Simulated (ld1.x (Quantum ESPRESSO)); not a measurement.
# Iron: generating and testing a PAW potential, part 2 of 2

Aim: build the potential from the settings below, then test how well it stands in for the atom: other configurations, scattering, ghost states and the plane-wave cutoff that it needs.

ld1.x (Quantum ESPRESSO) 7.5; PBE, scalar-relativistic. The steps go on from the part before.

## Step 3: Configuration tests

File Fe.test.in:

```
 &input
   title='Fe', zed=26., rel=1, dft='PBE', iswitch=2,
   config='[Ar] 3d6 4s2 4p0'
 /
 &test
   file_pseudo='Fe.UPF', nconf=8,
   configts(1)='3s2 3p6 3d6 4s2 4p0',
   configts(2)='3s2 3p6 3d6 4s1 4p0',
   configts(3)='3s2 3p6 3d6 4s0 4p0',
   configts(4)='3s2 3p6 3d5 4s0 4p0',
   configts(5)='3s2 3p6 3d4 4s0 4p0',
   configts(6)='3s1 3p6 3d6 4s2 4p0',
   configts(7)='3s2 3p6 3d7 4s0 4p0',
   configts(8)='3s2 3p6 3d6 4s0 4p1'
 /
```

On the command line:

```console
$ ld1.x < Fe.test.in > Fe.test.out
```

Fe.test.out, the pseudopotential blocks, each with the warnings that came before it:

```text
     ---------------------- Testing the pseudopotential ----------------------

     Fe
     scalar relativistic calculation

     atomic number is 26.00   valence charge is 16.00
     dft =SLA  PW   PBX  PBC   lsd =0 sic =0 latt =0  beta=0.20 tr2=1.0E-14
     mesh =1191 r(mesh) = 101.18024 xmin = -7.00 dx = 0.01250

     n l     nl             e AE (Ry)        e PS (Ry)    De AE-PS (Ry)
     1 0     3S   1( 2.00)       -6.91016       -6.91012       -0.00004
     2 1     3P   1( 6.00)       -4.41305       -4.41302       -0.00004
     3 2     3D   1( 6.00)       -0.55159       -0.55156       -0.00003
     2 0     4S   1( 2.00)       -0.38894       -0.38893       -0.00001
     3 1     4P   1( 0.00)       -0.09741       -0.09741       -0.00000

     eps = 2.4E-15  iter =  6

     Etot =   -2544.902313 Ry,   -1272.451157 Ha,  -34625.159902 eV
     Etotps =  -328.605772 Ry,    -164.302886 Ha,   -4470.909288 eV

     Ekin =     280.100266 Ry,     140.050133 Ha,    3810.958261 eV
     Encl =    -708.447245 Ry,    -354.223622 Ha,   -9638.915809 eV
     Ehrt =     210.831093 Ry,     105.415547 Ha,    2868.503154 eV
     Ecxc =    -111.089886 Ry,     -55.544943 Ha,   -1511.454894 eV
     (Ecc =      -1.176926 Ry,      -0.588463 Ha,     -16.012892 eV)

     ---------------------- End of pseudopotential test ----------------------

     ---------------------- Testing the pseudopotential ----------------------

     Fe
     scalar relativistic calculation

     atomic number is 26.00   valence charge is 16.00
     dft =SLA  PW   PBX  PBC   lsd =0 sic =0 latt =0  beta=0.20 tr2=1.0E-14
     mesh =1191 r(mesh) = 101.18024 xmin = -7.00 dx = 0.01250

     n l     nl             e AE (Ry)        e PS (Ry)    De AE-PS (Ry)
     1 0     3S   1( 2.00)       -7.53679       -7.53646       -0.00033
     2 1     3P   1( 6.00)       -5.04068       -5.04064       -0.00004
     3 2     3D   1( 6.00)       -1.17273       -1.17267       -0.00006
     2 0     4S   1( 1.00)       -0.90612       -0.90614        0.00002
     3 1     4P   1( 0.00)       -0.53939       -0.54958        0.01019  !

     eps = 9.7E-15  iter = 14

     Etot =   -2544.260749 Ry,   -1272.130374 Ha,  -34616.430970 eV
     Etotps =  -327.964140 Ry,    -163.982070 Ha,   -4462.179447 eV
     dEtot_ae =       0.641565 Ry
     dEtot_ps =       0.641631 Ry,   Delta E=      -0.000067 Ry

     Ekin =     279.515286 Ry,     139.757643 Ha,    3802.999206 eV
     Encl =    -697.961197 Ry,    -348.980599 Ha,   -9496.245861 eV
     Ehrt =     201.201805 Ry,     100.600902 Ha,    2737.490012 eV
     Ecxc =    -110.720034 Ry,     -55.360017 Ha,   -1506.422803 eV
     (Ecc =      -1.176926 Ry,      -0.588463 Ha,     -16.012892 eV)

     ---------------------- End of pseudopotential test ----------------------

     ---------------------- Testing the pseudopotential ----------------------

     Fe
     scalar relativistic calculation

     atomic number is 26.00   valence charge is 16.00
     dft =SLA  PW   PBX  PBC   lsd =0 sic =0 latt =0  beta=0.20 tr2=1.0E-14
     mesh =1191 r(mesh) = 101.18024 xmin = -7.00 dx = 0.01250

     n l     nl             e AE (Ry)        e PS (Ry)    De AE-PS (Ry)
     1 0     3S   1( 2.00)       -8.26651       -8.26587       -0.00065
     2 1     3P   1( 6.00)       -5.77068       -5.77051       -0.00017
     3 2     3D   1( 6.00)       -1.89018       -1.88998       -0.00020
     2 0     4S   1( 0.00)       -1.48462       -1.48468        0.00005
     3 1     4P   1( 0.00)       -1.05088       -1.10752        0.05664  !

     eps = 3.1E-15  iter = 14

     Etot =   -2543.069838 Ry,   -1271.534919 Ha,  -34600.227810 eV
     Etotps =  -326.773096 Ry,    -163.386548 Ha,   -4445.974466 eV
     dEtot_ae =       1.832475 Ry
     dEtot_ps =       1.832676 Ry,   Delta E=      -0.000201 Ry

     Ekin =     278.334865 Ry,     139.167433 Ha,    3786.938764 eV
     Encl =    -685.445079 Ry,    -342.722539 Ha,   -9325.955397 eV
     Ehrt =     190.663852 Ry,      95.331926 Ha,    2594.113864 eV
     Ecxc =    -110.326735 Ry,     -55.163367 Ha,   -1501.071697 eV
     (Ecc =      -1.176926 Ry,      -0.588463 Ha,     -16.012892 eV)

     ---------------------- End of pseudopotential test ----------------------

     Warning: n=3, l=1 expected 1 nodes, found 2
     ---------------------- Testing the pseudopotential ----------------------

     Fe
     scalar relativistic calculation

     atomic number is 26.00   valence charge is 16.00
     dft =SLA  PW   PBX  PBC   lsd =0 sic =0 latt =0  beta=0.20 tr2=1.0E-14
     mesh =1191 r(mesh) = 101.18024 xmin = -7.00 dx = 0.01250

     n l     nl             e AE (Ry)        e PS (Ry)    De AE-PS (Ry)
     1 0     3S   1( 2.00)       -9.64074       -9.64135        0.00061
     2 1     3P   1( 6.00)       -7.12652       -7.12704        0.00052
     3 2     3D   1( 5.00)       -3.17627       -3.17664        0.00036
     2 0     4S   1( 0.00)       -2.30054       -2.30049       -0.00005
     3 1     4P   1( 0.00)       -1.77381       -2.30595        0.53214  !

     eps = 7.6E-16  iter = 17

     Etot =   -2540.554477 Ry,   -1270.277238 Ha,  -34566.004573 eV
     Etotps =  -324.257671 Ry,    -162.128835 Ha,   -4411.750359 eV
     dEtot_ae =       4.347837 Ry
     dEtot_ps =       4.348101 Ry,   Delta E=      -0.000265 Ry

     Ekin =     275.810123 Ry,     137.905061 Ha,    3752.587890 eV
     Encl =    -663.284235 Ry,    -331.642118 Ha,   -9024.441757 eV
     Ehrt =     172.345475 Ry,      86.172738 Ha,    2344.879648 eV
     Ecxc =    -109.129033 Ry,     -54.564517 Ha,   -1484.776140 eV
     (Ecc =      -1.176926 Ry,      -0.588463 Ha,     -16.012892 eV)

     ---------------------- End of pseudopotential test ----------------------

     BEWARE! Errors in PS-KS equations
     Warning: n=1, l=0 expected 0 nodes, found 1
     Warning: n=2, l=0 expected 1 nodes, found 4
     Warning: n=2, l=1 expected 0 nodes, found 1
     ---------------------- Testing the pseudopotential ----------------------

     Fe
     scalar relativistic calculation

     atomic number is 26.00   valence charge is 16.00
     dft =SLA  PW   PBX  PBC   lsd =0 sic =0 latt =0  beta=0.20 tr2=1.0E-14
     mesh =1191 r(mesh) = 101.18024 xmin = -7.00 dx = 0.01250

     n l     nl             e AE (Ry)        e PS (Ry)    De AE-PS (Ry)
     1 0     3S   1( 2.00)      -11.20521      -11.20521        0.00000
     2 1     3P   1( 6.00)       -8.66848       -8.66848        0.00000
     3 2     3D   1( 4.00)       -4.65799       -4.90066        0.24266  !
     2 0     4S   1( 0.00)       -3.21819       -3.21819        0.00000
     3 1     4P   1( 0.00)       -2.60769       -2.60769        0.00000

     eps = 1.8E-19  iter =  4

     Etot =   -2536.652480 Ry,   -1268.326240 Ha,  -34512.915196 eV
     Etotps =  -174.412286 Ry,     -87.206143 Ha,   -2373.000045 eV
     dEtot_ae =       8.249834 Ry
     dEtot_ps =     154.193485 Ry,   Delta E=    -145.943652 Ry

     Ekin =     -94.023932 Ry,     -47.011966 Ha,   -1279.260766 eV
     Encl =       0.000000 Ry,       0.000000 Ha,       0.000000 eV
     Ehrt =       0.000000 Ry,       0.000000 Ha,       0.000000 eV
     Ecxc =     -80.388354 Ry,     -40.194177 Ha,   -1093.739279 eV
     (Ecc =      -1.176926 Ry,      -0.588463 Ha,     -16.012892 eV)

     ---------------------- End of pseudopotential test ----------------------

     ---------------------- Testing the pseudopotential ----------------------

     Fe
     scalar relativistic calculation

     atomic number is 26.00   valence charge is 16.00
     dft =SLA  PW   PBX  PBC   lsd =0 sic =0 latt =0  beta=0.20 tr2=1.0E-14
     mesh =1191 r(mesh) = 101.18024 xmin = -7.00 dx = 0.01250

     n l     nl             e AE (Ry)        e PS (Ry)    De AE-PS (Ry)
     1 0     3S   1( 1.00)       -8.11402       -8.12062        0.00659  !
     2 1     3P   1( 6.00)       -5.59998       -5.59852       -0.00145
     3 2     3D   1( 6.00)       -1.65945       -1.65956        0.00011
     2 0     4S   1( 2.00)       -1.04137       -1.04127       -0.00010
     3 1     4P   1( 0.00)       -0.62810       -0.62810        0.00000

     eps = 2.0E-15  iter = 25

     Etot =   -2537.414403 Ry,   -1268.707202 Ha,  -34523.281693 eV
     Etotps =  -321.112919 Ry,    -160.556460 Ha,   -4368.963837 eV
     dEtot_ae =       7.487910 Ry
     dEtot_ps =       7.492852 Ry,   Delta E=      -0.004942 Ry

     Ekin =     269.070460 Ry,     134.535230 Ha,    3660.890106 eV
     Encl =    -674.169134 Ry,    -337.084567 Ha,   -9172.538344 eV
     Ehrt =     193.578924 Ry,      96.789462 Ha,    2633.775439 eV
     Ecxc =    -109.593170 Ry,     -54.796585 Ha,   -1491.091038 eV
     (Ecc =      -1.176926 Ry,      -0.588463 Ha,     -16.012892 eV)

     ---------------------- End of pseudopotential test ----------------------

     ---------------------- Testing the pseudopotential ----------------------

     Fe
     scalar relativistic calculation

     atomic number is 26.00   valence charge is 16.00
     dft =SLA  PW   PBX  PBC   lsd =0 sic =0 latt =0  beta=0.20 tr2=1.0E-14
     mesh =1191 r(mesh) = 101.18024 xmin = -7.00 dx = 0.01250

     n l     nl             e AE (Ry)        e PS (Ry)    De AE-PS (Ry)
     1 0     3S   1( 2.00)       -7.14181       -7.14130       -0.00051
     2 1     3P   1( 6.00)       -4.65756       -4.65753       -0.00003
     3 2     3D   1( 7.00)       -0.84460       -0.84461        0.00001
     2 0     4S   1( 0.00)       -0.79203       -0.79225        0.00022
     3 1     4P   1( 0.00)       -0.46057       -0.39968       -0.06090  !

     eps = 4.7E-15  iter = 17

     Etot =   -2544.414572 Ry,   -1272.207286 Ha,  -34618.523850 eV
     Etotps =  -328.117726 Ry,    -164.058863 Ha,   -4464.269086 eV
     dEtot_ae =       0.487741 Ry
     dEtot_ps =       0.488046 Ry,   Delta E=      -0.000305 Ry

     Ekin =     279.484073 Ry,     139.742037 Ha,    3802.574532 eV
     Encl =    -703.032455 Ry,    -351.516227 Ha,   -9565.243837 eV
     Ehrt =     206.643350 Ry,     103.321675 Ha,    2811.526012 eV
     Ecxc =    -111.212695 Ry,     -55.606347 Ha,   -1513.125793 eV
     (Ecc =      -1.176926 Ry,      -0.588463 Ha,     -16.012892 eV)

     ---------------------- End of pseudopotential test ----------------------

     ---------------------- Testing the pseudopotential ----------------------

     Fe
     scalar relativistic calculation

     atomic number is 26.00   valence charge is 16.00
     dft =SLA  PW   PBX  PBC   lsd =0 sic =0 latt =0  beta=0.20 tr2=1.0E-14
     mesh =1191 r(mesh) = 101.18024 xmin = -7.00 dx = 0.01250

     n l     nl             e AE (Ry)        e PS (Ry)    De AE-PS (Ry)
     1 0     3S   1( 2.00)       -7.64621       -7.53285       -0.11337  !
     2 1     3P   1( 6.00)       -5.15004       -5.01695       -0.13309  !
     3 2     3D   1( 6.00)       -1.27677       -1.17010       -0.10667  !
     2 0     4S   1( 0.00)       -0.97030       -0.94444       -0.02585  !
     3 1     4P   1( 1.00)       -0.59405       -0.59577        0.00172

     eps = 8.1E-16  iter = 21

     Etot =   -2543.889274 Ry,   -1271.944637 Ha,  -34611.376803 eV
     Etotps =  -327.610994 Ry,    -163.805497 Ha,   -4457.374649 eV
     dEtot_ae =       1.013039 Ry
     dEtot_ps =       0.994778 Ry,   Delta E=       0.018262 Ry

     Ekin =     278.517358 Ry,     139.258679 Ha,    3789.421699 eV
     Encl =    -696.724937 Ry,    -348.362469 Ha,   -9479.425684 eV
     Ehrt =     201.344398 Ry,     100.672199 Ha,    2739.430089 eV
     Ecxc =    -110.747813 Ry,     -55.373906 Ha,   -1506.800753 eV
     (Ecc =      -1.176926 Ry,      -0.588463 Ha,     -16.012892 eV)

     ---------------------- End of pseudopotential test ----------------------
```

1 test gave no usable energy difference (3s2 3p6 3d4 4s0 4p0).

Excitation and ionisation energies from 3s2 3p6 3d6 4s2 4p0, with the error of the potential. A star marks tests that logged a warning.

| valence configuration | charge | ΔE all-electron (eV) | error AE − PS (meV) |
| --- | --- | --- | --- |
| 3s2 3p6 3d6 4s1 4p0 | +1 | 8.729 | -0.9 |
| 3s2 3p6 3d6 4s0 4p0 | +2 | 24.932 | -2.7 |
| 3s2 3p6 3d5 4s0 4p0 * | +3 | 59.155 | -3.6 |
| 3s1 3p6 3d6 4s2 4p0 | +1 | 101.878 | -67 |
| 3s2 3p6 3d7 4s0 4p0 | +1 | 6.636 | -4.1 |
| 3s2 3p6 3d6 4s0 4p1 | +1 | 13.783 | +248 |

## Step 4: Does it scatter like the atom?

Taken from the files of the generation run. The phase is arctan(r·u′/u) with u = r·R, unwrapped, with energies in Ry. A pole is an energy at which the radial function vanishes at the test radius. The pseudo phase is shifted by a multiple of π to meet the all-electron one at the reference energy. Levels narrower than the energy grid can be missing from the poles. Left out: p, where the overlap operator is not positive , so their phases aren't trusted. The last column is the largest difference on the grid between −1 and +1 Ry.

| channel | radius (bohr) | reference (Ry) | poles AE | poles PS | window around the reference with phases within 0.05 rad (Ry) | largest difference near zero (rad) |
| --- | --- | --- | --- | --- | --- | --- |
| s | 1.80 | -0.39 | -6.74 | -6.74 | the whole range | 0.001 |
| d | 1.80 | -0.55 | 0.10 | 0.10 | the whole range | 0.001 |

Phases (rad) along the scan:

```
E (Ry)    s AE    s PS    d AE    d PS
 -9.00   1.341   1.341   1.387   1.386
 -8.52   1.323   1.323   1.381   1.381
 -8.04   1.293   1.293   1.376   1.375
 -7.56   1.216   1.216   1.370   1.369
 -7.08   0.086   0.086   1.363   1.363
 -6.60  -1.642  -1.642   1.355   1.355
 -6.12  -1.732  -1.732   1.347   1.346
 -5.64  -1.768  -1.768   1.337   1.337
 -5.16  -1.794  -1.794   1.326   1.325
 -4.68  -1.816  -1.816   1.313   1.312
 -4.20  -1.838  -1.837   1.297   1.296
 -3.72  -1.861  -1.861   1.278   1.277
 -3.24  -1.887  -1.887   1.252   1.252
 -2.76  -1.919  -1.919   1.218   1.217
 -2.28  -1.957  -1.957   1.167   1.166
 -1.80  -2.006  -2.006   1.076   1.075
 -1.32  -2.071  -2.071   0.864   0.863
 -0.84  -2.161  -2.161  -0.012  -0.013
 -0.36  -2.295  -2.295  -1.271  -1.271
  0.12  -2.504  -2.504  -1.579  -1.579
  0.60  -2.836  -2.836  -1.704  -1.704
  1.08  -3.295  -3.293  -1.785  -1.785
  1.56  -3.738  -3.736  -1.855  -1.855
  2.04  -4.047  -4.044  -1.930  -1.930
  2.52  -4.241  -4.238  -2.021  -2.021
  3.00  -4.366  -4.363  -2.149  -2.149
  3.48  -4.452  -4.449  -2.347  -2.350
  3.96  -4.514  -4.511  -2.680  -2.692
  4.44  -4.561  -4.558  -3.193  -3.221
  4.92  -4.599  -4.595  -3.715  -3.750
```

## Step 5: Cutoff and ghost test in a Bessel basis

This step uses the generator's waves and projectors in a separate script. Basis: spherical Bessel functions vanishing at 20 bohr, q² up to the cutoff; potential fixed at the reference.

No cutoffs are read. The overlap operator is not positive in p (lowest eigenvalue -176.319), so the test is not defined there. The ghost test is not conclusive.

## Step 6: Results

The summary covers parts 1 to 2.

```
                                                quantity                                                value
                                                 cutoffs                                       not determined
                                            bound ghosts                                       not determined
                            largest test error (AE − PS)  +248 meV, for 3s2 3p6 3d6 4s0 4p1 (1 test unsolved)
largest phase difference near zero energy, channels read                                            0.001 rad
         lowest eigenvalue of the overlap (Bessel basis)                                         -176.319 (p)
```

**Reading.** The overlap operator is not positive definite in p, so a plane-wave run would break down once the basis is large enough. The worst unpolarised test, 3s2 3p6 3d6 4s0 4p1, is off by 248 meV on 13.8 eV; by total energies transferability rates as poor. Of the tests 1 gave no usable energy difference, which is a warning in itself. No cutoffs are read. Ghosts could not be judged. Near zero energy the phases of the channels with partial waves that could be evaluated agree within 0.001 rad. These are tests on the free atom; a crystal test is still owed.

Time and hardware: the run behind this took 2.1 s (wall time) on one thread of Arm Neoverse V1. The machine was shared, so the time is rough.
